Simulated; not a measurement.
**C: what a guessed cell relaxes into**

Where does this trial cell of C go when cell and atoms are let free?

Computed with an electronic-structure code (DFT PBE, scalar-relativistic, plane waves, PAW, unless a step's input says otherwise).

1 further run of the same task is left out (it didn't finish).

## 1. The system as given

It takes space group Fm-3m (No. 225, cubic). The conventional cell has a = 4.137 Å, b = 4.137 Å, c = 4.137 Å, α = 90.00°, β = 90.00°, γ = 90.00°. C (site symmetry m-3m) is surrounded by 8 C at 1.79 Å. C (site symmetry -43m) is surrounded by 4 C at 1.79 Å.

As a file:

```xyz
3
Lattice="0.0000 2.0685 2.0685 2.0685 0.0000 2.0685 2.0685 2.0685 0.0000" Properties=species:S:1:pos:R:3 pbc="T T T"
C     0.0000    0.0000    0.0000
C     3.1027    3.1027    3.1027
C     1.0342    1.0342    1.0342
```

The cell is invented: random cell by space group and Wyckoff sites (Fm-3m, No. 225). Lengths come from tabulated atomic sizes and are only a guess.

## 2. Probe: one point on a coarse mesh

File input.yaml:

```yaml
crystal:
  lattice:
    - [0.0, 2.06849498, 2.06849498]
    - [2.06849498, 0.0, 2.06849498]
    - [2.06849498, 2.06849498, 0.0]
  atoms:
    - { symbol: C, position: [0.0, 0.0, 0.0] }
    - { symbol: C, position: [0.75, 0.75, 0.75] }
    - { symbol: C, position: [0.25, 0.25, 0.25] }
basis:
  ecutwfc: 420
kpoints:
  mp_grid: { grid: [8, 8, 8] }
hamiltonian:
  xc: pbe
scf:
  occupations: { method: gaussian, width: 0.1 }
  lower_state_search: "off"
output:
  forces: true
  stress: true
  eigenvalues: true
```

Started as:

```bash
dft run input.yaml --threads 1 --pin off --max-ram 2560MiB --backend cpu --events-out ev --progress --plain --runs-dir out
```

What it wrote (excerpt; [...] marks lines left out):

```text
Warning: RAYON_NUM_THREADS=1 ignored (pool sized by the plan → 1); use --threads N
[...]
Pseudopotentials: kind: paw
Pseudopotential: C, paw, valence charge 4, recommended cutoff 420 eV (normal), C.paw
Functional definition: PBE
[...]
Crystal: 3 atoms, lattice volume = 17.701 Å³
Basis set: ecut = 420 eV, 331 PW (Γ), exchange–correlation on 40×40×40 points (8 copies of the dense FFT grid, shifted against one another)
Bands: 10, of which v1, the nominal top of the filled ones, is band 6 counted from 1 (5 counted from 0)
Symmetry: 48 space group operations
Space group: Fm-3m (ITA 225), of the structure as read, at distance tolerance 2.6e-5 Å
k-points: 29 of 512
[...]
SCF converged after 6 iterations
Free energy (F): -740.940388 eV
[...]
E sigma→0 (E₀):  -740.938342 eV
Entropy (-TS):   -0.004090 eV (-1.363 meV/atom)
Fermi energy:    14.611706 eV
[...]
--- Forces (eV/Å), atoms counted from 1 ---
  atom   1  C     -0.00000000     0.00000000    -0.00000000
  atom   2  C     -0.00000000     0.00000000     0.00000000
  atom   3  C      0.00000000     0.00000000     0.00000000
[...]
--- Stress (GPa, compression-positive) ---
       33.090048       0.000000       0.000000
        0.000000      33.090048       0.000000
        0.000000       0.000000      33.090048
  P = ⅓ Tr σ = 33.0900 GPa (330.900 kbar)
--- Band table (eV; the first three rows and the last of 29) ---
  k-point 0: bands = ["-8.2132", "10.6978", "10.6978", "10.6978", "10.9948", "10.9948", "10.9948", "12.9637", "17.0414", "20.0551"]
[...]
```

It took 0.39 s on 1 thread of Arm Neoverse V2, shared host; peak memory 0.24 GiB.

The probe gives pressure 33.1 GPa, largest force 0.00 eV/Å, gap on this mesh none (metal). A guess like this is first relaxed loosely on the coarse mesh.

## 3. Spin check on a coarse mesh

input.yaml, as its differences from that of step 2:

```diff
@@ -6,5 +6,5 @@
   atoms:
-    - { symbol: C, position: [0.0, 0.0, 0.0] }
-    - { symbol: C, position: [0.75, 0.75, 0.75] }
-    - { symbol: C, position: [0.25, 0.25, 0.25] }
+    - { symbol: C, position: [0.0, 0.0, 0.0], spin: 1.0 }
+    - { symbol: C, position: [0.75, 0.75, 0.75], spin: 1.0 }
+    - { symbol: C, position: [0.25, 0.25, 0.25], spin: 1.0 }
 basis:
@@ -22 +22,4 @@
   eigenvalues: true
+  populations: true
+magnetization:
+  spin_polarized: true
```

Started as:

```bash
dft run input.yaml --threads 1 --pin off --max-ram 2560MiB --backend cpu --events-out ev --progress --plain --runs-dir out
```

What it wrote (excerpt; [...] marks lines left out):

```text
[...]
SCF converged after 15 iterations
Magnetization: -0.0000 μB (6.0000 up, 6.0000 down)
Absolute magnetization: 0.0000 μB (∫|ρ↑−ρ↓|, with the PAW one-centre terms)
Spin contamination: 0.0000 ħ² per cell (⟨S²⟩ above its minimum at these occupations)
Per-site moments (μB) at R_I (Å): [(-9.484834142392302e-8, 0.738939795115741), (-4.668989128992719e-8, 0.738939795115741), (-4.6689891289766317e-8, 0.7389397951157411)]
[...]
  P = ⅓ Tr σ = 33.0902 GPa (330.902 kbar)
--- Band table (eV; the first three rows and the last of 58) ---
  k-point 0 ↑: bands = ["-8.2132", "10.6978", "10.6978", "10.6978", "10.9949", "10.9949", "10.9949", "12.9637", "17.0414", "20.0551", "20.0551", "20.0551"]
[...]
--- Löwdin populations: 3 sites ---
  site symbol       q [e]    m [muB]
     0      C      3.8803    -0.0000
     1      C      4.0127    -0.0000
     2      C      4.0127    -0.0000
  spilling = 0.007853 (of n_electrons = 12.000000)
```

Wall time 1.3 s (1 thread of Arm Neoverse V2, shared host); peak memory 0.23 GiB.

Per atom:

| atom | Löwdin electrons |
| --- | --- |
| C1 | 3.88 |
| C2 | 4.01 |
| C3 | 4.01 |

The same cell is solved with trial moments on C. The largest site moment that stays is 0.00 μB and the cell's total 0.00 μB. The workflow keeps spin only above 0.25 μB on a site, so the next run goes without spin.

(Part 1 of 3 ends here.)
